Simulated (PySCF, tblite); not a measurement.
**C₄H₈ClFGe: geometry, infrared bands and NMR shifts**

Aim: predict the infrared bands and NMR shifts of C₄H₈ClFGe (`F[C@@H]1C[CH2][GeH2][C@H]1Cl`).

Programs: tblite 0.8.0 and PySCF 2.14.0, with density-fitted response routines of our own. Each step states its level of theory. These are calculated values for one molecule in the gas phase, unless marked as measured. Atoms are numbered from 0 throughout.

## Step 1: The molecule as given

15 atoms, charge 0, multiplicity 1; geometry from: force field or distance geometry start.

Bonds of the start (Å): F0–C1 1.38, C1–C2 1.53, C2–C3 1.54, C3–Ge4 1.95, Ge4–C5 1.96, C5–Cl6 1.76, C5–C1 1.52, C1–H7 1.10, C2–H8 1.09, C2–H9 1.12, C3–H10 1.10, C3–H11 1.10, Ge4–H12 1.54, Ge4–H13 1.54, C5–H14 1.10.

## Step 2: Optimising the geometry with GFN2-xTB

What the job is given:

```
{"job": {"kind": "relax", "xc": "GFN2-xTB", "basis": "xTB"}, "charge": 0, "multiplicity": 1}
F      0.126800    -0.742100    -1.723800
C      0.839000    -0.769600    -0.544900
C     -0.152600    -1.131600     0.559200
C     -1.403300    -0.351100     0.097800
Ge    -0.545500     1.402200     0.038400
C      1.250500     0.668900    -0.252500
Cl     2.255700     0.802900     1.191700
H      1.698400    -1.457600    -0.571500
H     -0.330200    -2.204800     0.656800
H      0.232200    -0.689100     1.509800
H     -2.219800    -0.398800     0.836600
H     -1.704800    -0.653500    -0.919300
H     -0.685400     2.110600     1.399500
H     -1.019500     2.239600    -1.166300
H      1.654200     1.182100    -1.133500
```

Run with:

```sh
$ OMP_NUM_THREADS=1 python probes_run.py task.json out
```

One launch serves the whole session: the jobs run in the order shown.

Output:

```text
step      E/eV     max force
  0    -648.30387    1.747
  1    -648.44677    1.197
  2    -648.61734    0.714
  3    -648.66481    0.509
  4    -648.71328    0.385
  5    -648.73511    0.409
  6    -648.76310    0.369
  7    -648.78303    0.298
  8    -648.80071    0.294
  9    -648.81705    0.377
 10    -648.83424    0.385
 11    -648.85120    0.333
 12    -648.86494    0.236
 13    -648.87396    0.215
 14    -648.88089    0.215
 15    -648.88825    0.217
 16    -648.89641    0.239
 17    -648.90399    0.203
 18    -648.90951    0.201
 19    -648.91328    0.134
 20    -648.91630    0.135
 21    -648.91878    0.117
 22    -648.92068    0.110
 23    -648.92206    0.097
 24    -648.92322    0.081
 25    -648.92438    0.084
 26    -648.92542    0.095
 27    -648.92613    0.068
 28    -648.92654    0.046
 29    -648.92689    0.041
 30    -648.92734    0.077
 31    -648.92791    0.095
 32    -648.92850    0.079
 33    -648.92901    0.056
 34    -648.92951    0.055
 35    -648.93005    0.069
 36    -648.93060    0.065
 37    -648.93108    0.064
 38    -648.93154    0.059
 39    -648.93208    0.064
 40    -648.93279    0.084
 41    -648.93360    0.084
 42    -648.93438    0.061
 43    -648.93514    0.081
 44    -648.93611    0.092
 45    -648.93741    0.110
 46    -648.93879    0.114
 47    -648.93995    0.081
 48    -648.94090    0.111
 49    -648.94172    0.103
 50    -648.94243    0.064
 51    -648.94305    0.058
 52    -648.94360    0.087
 53    -648.94421    0.122
 54    -648.94491    0.115
 55    -648.94553    0.071
 56    -648.94592    0.044
 57    -648.94619    0.055
 58    -648.94649    0.064
 59    -648.94698    0.047
 60    -648.94717    0.033
 61    -648.94727    0.021
 62    -648.94732    0.018
 63    -648.94736    0.015
 64    -648.94739    0.010
 65    -648.94741    0.013
 66    -648.94743    0.014
 67    -648.94744    0.010
```

Step by step: (not every step is listed)

```
step  energy from step 0 (eV)  largest force (eV/Å)
   0                   0.0000                1.7471
   1                  -0.1429                1.1968
   2                  -0.3135                0.7139
   3                  -0.3609                0.5090
   4                  -0.4094                0.3850
   5                  -0.4312                0.4089
   6                  -0.4592                0.3693
   7                  -0.4792                0.2976
   8                  -0.4968                0.2943
  13                  -0.5701                0.2148
  18                  -0.6056                0.2011
  23                  -0.6182                0.0967
  28                  -0.6227                0.0456
  33                  -0.6251                0.0556
  38                  -0.6277                0.0594
  43                  -0.6313                0.0814
  48                  -0.6370                0.1112
  53                  -0.6403                0.1222
  58                  -0.6426                0.0642
  62                  -0.6435                0.0181
  63                  -0.6435                0.0151
  64                  -0.6435                0.0102
  65                  -0.6435                0.0134
  66                  -0.6436                0.0136
  67                  -0.6436                0.0098
```

Distances of close pairs at the start and the end, largest changes first:

```
   bond  before (Å)  after (Å)  change (Å)
Ge4–H12       1.541      1.500      -0.040
Ge4–H13       1.542      1.502      -0.039
 C3–Ge4       1.953      1.986      +0.033
 Ge4–C5       1.962      1.992      +0.030
  C2–H9       1.117      1.090      -0.027
 C3–H10       1.102      1.088      -0.014
 C3–H11       1.103      1.090      -0.013
  F0–C1       1.378      1.391      +0.013
```

The next job starts from the end point, and lists it.

## Step 3: Harmonic vibrations with GFN2-xTB

What the job is given:

```
{"job": {"kind": "ir", "xc": "GFN2-xTB", "basis": "xTB"}, "charge": 0, "multiplicity": 1}
F      0.374008    -0.706520    -1.808822
C      0.899367    -0.727124    -0.521298
C     -0.182698    -1.235046     0.421542
C     -1.394247    -0.302836     0.326011
Ge    -0.620149     1.483294    -0.065511
C      1.214975     0.723363    -0.212436
Cl     2.035612     0.845429     1.351509
H      1.779978    -1.378289    -0.547238
H     -0.451529    -2.259221     0.159796
H      0.231278    -1.231731     1.430069
H     -1.988259    -0.338579     1.236815
H     -2.035488    -0.610041    -0.499799
H     -0.676254     2.507064     1.029823
H     -1.073846     2.102288    -1.357071
H      1.882838     1.135941    -0.965301
```

Output:

```text
mode    cm-1     km/mol
  1      68.3      2.08
  2     127.2      1.96
  3     169.9      7.88
  4     188.0      3.99
  5     323.9      6.80
  6     376.0     14.05
  7     404.4      6.61
  8     418.6     23.64
  9     515.7      5.97
 10     567.4     20.62
 11     605.7    119.31
 12     622.5     22.83
 13     688.4     66.12
 14     774.6     49.02
 15     808.8    180.71
 16     815.0     24.10
 17     884.6     15.07
 18     914.8     27.17
 19     983.1     29.44
 20    1015.0      0.46
 21    1092.9     16.21
 22    1105.3     16.38
 23    1130.2     21.35
 24    1152.4      7.47
 25    1197.2      0.45
 26    1238.4      1.98
 27    1268.9     15.41
 28    1280.3     12.04
 29    1312.5      1.28
 30    1447.1      1.46
 31    1469.9     11.46
 32    1967.0    195.84
 33    2038.4    447.91
 34    2929.8     44.05
 35    2980.0     13.11
 36    2980.2      3.48
 37    2993.4     42.64
 38    2998.4     22.36
 39    3005.7     28.76
```

Which atoms move in the most intense modes:

```
cm⁻¹  km/mol                       atoms
 606   119.3          H12 51 %, H13 31 %
 688    66.1  C5 21 %, H13 17 %, C2 11 %
 775    49.0  C5 24 %, H10 21 %, C3 19 %
 809   180.7          H12 49 %, H13 46 %
1967   195.8          H13 63 %, H12 36 %
2038   447.9          H12 62 %, H13 36 %
2930    44.0                     H7 93 %
2993    42.6           H8 74 %, H11 11 %
```

## Step 4: Nuclear shieldings: PBE0/pcSseg-1

The job, as its differences from that of step 3:

```diff
@@ -1,2 +1,2 @@
-{"job": {"kind": "ir", "xc": "GFN2-xTB", "basis": "xTB"}, "charge": 0, "multiplicity": 1}
+{"job": {"kind": "nmr", "xc": "PBE0", "basis": "pcSseg-1"}, "charge": 0, "multiplicity": 1}
 F      0.374008    -0.706520    -1.808822
```

With the program's defaults for keys left out, this is: GIAO PBE0/pcSseg-1 NMR shielding, non-relativistic, gas phase.

Output:

```text
coarse grid: 59528 points
cycle   1  E = -2793.2330311811  dE =  1.332e-01  |g| = 9.700e-01  |ddm| = 3.592e+00
cycle   2  E = -2793.1818412335  dE =  5.119e-02  |g| = 1.080e+00  |ddm| = 1.147e+00
cycle   3  E = -2793.3170041424  dE = -1.352e-01  |g| = 1.367e-01  |ddm| = 7.526e-01
cycle   4  E = -2793.3196929985  dE = -2.689e-03  |g| = 5.944e-02  |ddm| = 1.273e-01
cycle   5  E = -2793.3201781302  dE = -4.851e-04  |g| = 7.222e-03  |ddm| = 4.364e-02
cycle   6  E = -2793.3201883636  dE = -1.023e-05  |g| = 2.830e-03  |ddm| = 9.673e-03
cycle   7  E = -2793.3201901817  dE = -1.818e-06  |g| = 6.753e-04  |ddm| = 3.143e-03
final grid: 124200 points
cycle   8  E = -2793.3201718264  dE = -7.466e-09  |g| = 8.693e-04  |ddm| = 2.795e-03
cycle   9  E = -2793.3201716434  dE =  1.831e-07  |g| = 1.236e-03  |ddm| = 1.991e-03
cycle  10  E = -2793.3201720059  dE = -3.626e-07  |g| = 8.956e-05  |ddm| = 1.175e-03
cycle  11  E = -2793.3201720076  dE = -1.651e-09  |g| = 2.055e-05  |ddm| = 9.460e-05
cycle  12  E = -2793.3201720077  dE = -7.094e-11  |g| = 3.469e-06  |ddm| = 1.754e-05
converged SCF energy = -2793.3201720077

GIAO shielding tensors (ppm)
atom      isotropic    diamagn.    paramagn.     s11        s22        s33       span
  0 F      371.103     476.435    -105.332    344.192    348.655    420.463     76.270
  1 C       85.577     243.874    -158.297     60.235     70.668    125.827     65.592
  2 C      155.113     247.570     -92.457    133.101    160.616    171.624     38.523
  3 C      182.064     247.416     -65.352    165.508    183.061    197.622     32.114
  4 Ge    1419.050    2753.346   -1334.295   1305.241   1425.968   1525.942    220.701
  5 C      139.542     250.361    -110.819    117.304    135.072    166.250     48.947
  6 Cl     851.206    1146.864    -295.658    707.446    790.874   1055.297    347.851
  7 H       26.542      29.473      -2.931     23.056     25.798     30.774      7.718
  8 H       29.401      29.047       0.353     23.706     27.060     37.437     13.731
  9 H       29.636      29.566       0.070     24.579     28.796     35.532     10.953
 10 H       30.477      28.600       1.877     25.095     27.068     39.267     14.172
 11 H       30.438      29.162       1.277     25.001     26.837     39.477     14.476
 12 H       27.520      28.232      -0.711     20.717     22.488     39.356     18.640
 13 H       27.145      28.506      -1.361     20.495     21.198     39.741     19.245
 14 H       27.994      30.583      -2.590     22.171     27.386     34.424     12.252
```

Wall time 1.7 min (1 thread of Intel Xeon at 2.50GHz, shared host); peak memory 0.99 GiB.

Shifts follow as δ = σ(reference) − σ, with reference shieldings (ppm) from runs at the same level and on the same kind of geometry: 1H TMS 31.72, 13C TMS 186.9, 19F CFCl3 170.9, 73Ge GeMe4 1331, 35Cl HCl 950. The references are single molecules in the gas phase, so shifts against H2O, NH3, PH3, H3PO4 or CFCl3 are not on the usual liquid scales and can be off by tens of ppm.

```
atoms                                                  environment  σ (ppm)  δ (ppm)
   C1                                           sp3 CH bonded to F     85.6    101.3
   C5                                   sp3 CH bonded to Cl and Ge    139.5     47.4
   C2                                            sp3 CH2 in a ring    155.1     31.8
   C3                                         sp3 CH2 bonded to Ge    182.1      4.9
   H7                            hydrogen on an sp3 CH bonded to F    26.54     5.17
  H13  hydrogen on a germanium bonded to 2 C, in a 5-membered ring    27.14     4.57
  H12  hydrogen on a germanium bonded to 2 C, in a 5-membered ring    27.52     4.20
  H14                    hydrogen on an sp3 CH bonded to Cl and Ge    27.99     3.72
   H8                             hydrogen on an sp3 CH2 in a ring    29.40     2.32
   H9                             hydrogen on an sp3 CH2 in a ring    29.64     2.08
  H11                          hydrogen on an sp3 CH2 bonded to Ge    30.44     1.28
  H10                          hydrogen on an sp3 CH2 bonded to Ge    30.48     1.24
   F0                                    fluorine on an sp3 carbon    371.1   -200.2
  Ge4           germanium bonded to 2 C, 2 H, in a 5-membered ring     1419      -88
  Cl6                                         chlorine bonded to C      851       99
```

Charges from the same density, by scheme (e):

```
atoms  Mulliken    IAO  Hirshfeld  ESP fit
   F0     -0.34  -0.33      -0.10    -0.22
   C1      0.19   0.18       0.05     0.21
   C2     -0.18  -0.28      -0.09    -0.11
   C3     -0.46  -0.50      -0.15    -0.19
  Ge4      0.48   0.62       0.32     0.35
   C5     -0.47  -0.36      -0.09    -0.33
  Cl6     -0.10  -0.10      -0.05    -0.12
```

Mayer bond orders: F0–C1 0.84, C1–C2 1.02, C2–C3 0.99, C3–Ge4 0.97, Ge4–C5 0.79, C5–Cl6 0.97, C5–C1 0.95.

Ring of atoms C1, C2, C3, Ge4, C5: NICS(0) -5.4, NICS(1) -4.8, NICS(1)zz -5.2 ppm (means of both faces).

Orbitals, density, ELF and potential are computed afterwards from the orbital file.

Frontier orbitals at PBE0/pcSseg-1, with the share of their density that lies nearest to each atom:

```
orbital  energy (eV)                      lies on
   HOMO        -7.81  Cl6 43 %; C5 20 %; Ge4 12 %
   LUMO         0.53  Cl6 26 %; C5 20 %; Ge4 12 %
```

ELF in a plane through or near 5 of the atoms.

Ten even steps from '0' (0.00) to '9' (1.00):
```
0000000000000000000000000000
0000000000000000000000000000
0000000000000000000000000000
0000000000000000000000000000
0000000158720001442000000000
0000000699981035885100000000
0000000699994555786100000000
0000000148865854255100000000
0000000003765776897310000000
0000036655897325642221000000
0000299997225223266223200000
0000299998488676267234310000
0000068873562768411243200000
0000001100352156642221100000
0000000000246643110000000000
0000000000113321000000000000
0000000000000000000000000000
0000000000000000000000000000
0000000000000000000000000000
0000000000000000000000000000
```
The map spans 10.1 Å across and 9.6 Å up, centred on the molecule. Atoms in the plane (x, y in Å): C2 (-1.3, -0.3), C3 (-0.3, -1.4), Ge4 (1.5, -0.6), C5 (0.7, 1.3), H8 (-2.2, -0.5).

log10 of the density (e/Å³) in the same plane.

Ten even steps from '0' (-4.0) to '9' (2.0):
```
0000000000000000000000000000
0000000000000000000000000000
0000000000111111111000000000
0000000112222223332110000000
0000001234443344444321000000
0000012345554455655332100000
0000012446666666665432210000
0000122445666678765433211000
0001123445666666665543321100
0001234556666656666554322100
0002345667776555789755432110
0002345666666666799765432110
0001234555667866666554432110
0000123344567766555444322100
0000011233456655443332221000
0000000123445544332222110000
0000000012233332221110000000
0000000001122221110000000000
0000000000000000000000000000
0000000000000000000000000000
```
The map spans 10.1 Å across and 9.6 Å up, centred on the molecule. Atoms in the plane (x, y in Å): C2 (-1.3, -0.3), C3 (-0.3, -1.4), Ge4 (1.5, -0.6), C5 (0.7, 1.3), H8 (-2.2, -0.5).

On the surface of density 0.002 e/bohr³ the electrostatic potential runs from -0.84 V near F0 to 0.99 V near Ge4.

## Step 5: What came out

```
                                 quantity                                               value
strongest single infrared mode (GFN2-xTB)                               2038 cm⁻¹, 448 km/mol
             zero-point energy (GFN2-xTB)                                       67.0 kcal/mol
   13C shifts against TMS (PBE0/pcSseg-1)                          101.3, 47.4, 31.8, 4.9 ppm
    1H shifts against TMS (PBE0/pcSseg-1)  5.17, 4.57, 4.20, 3.72, 2.32, 2.08, 1.28, 1.24 ppm
 19F shifts against CFCl3 (PBE0/pcSseg-1)                                          -200.2 ppm
73Ge shifts against GeMe4 (PBE0/pcSseg-1)                                             -88 ppm
  35Cl shifts against HCl (PBE0/pcSseg-1)                                              99 ppm
    surface potential, least and greatest                                  -0.84 V and 0.99 V
```

**Reading.** The optimisation took 67 steps and gained 0.644 eV; among the close pairs (by a distance rule), Ge4–H12 changed most, from 1.541 to 1.500 Å. No mode is imaginary among the 39: a minimum at this level. The strongest single mode, at 2038 cm⁻¹, moves mainly H12 and H13. Unscaled tight-binding wavenumbers are off by several per cent, some by more. Its intensities can rank the bands wrongly. H7 (hydrogen on an sp3 CH bonded to F) lies farthest downfield among hydrogen, at 5.17 ppm; its carbon carries F, an electronegative neighbour. At PBE0/pcSseg-1: Shielding is most anisotropic at Cl6 (span 348 ppm, paramagnetic term -296 ppm). Spin-orbit coupling is left out, which matters for shieldings and couplings at and beside the heavy atoms.
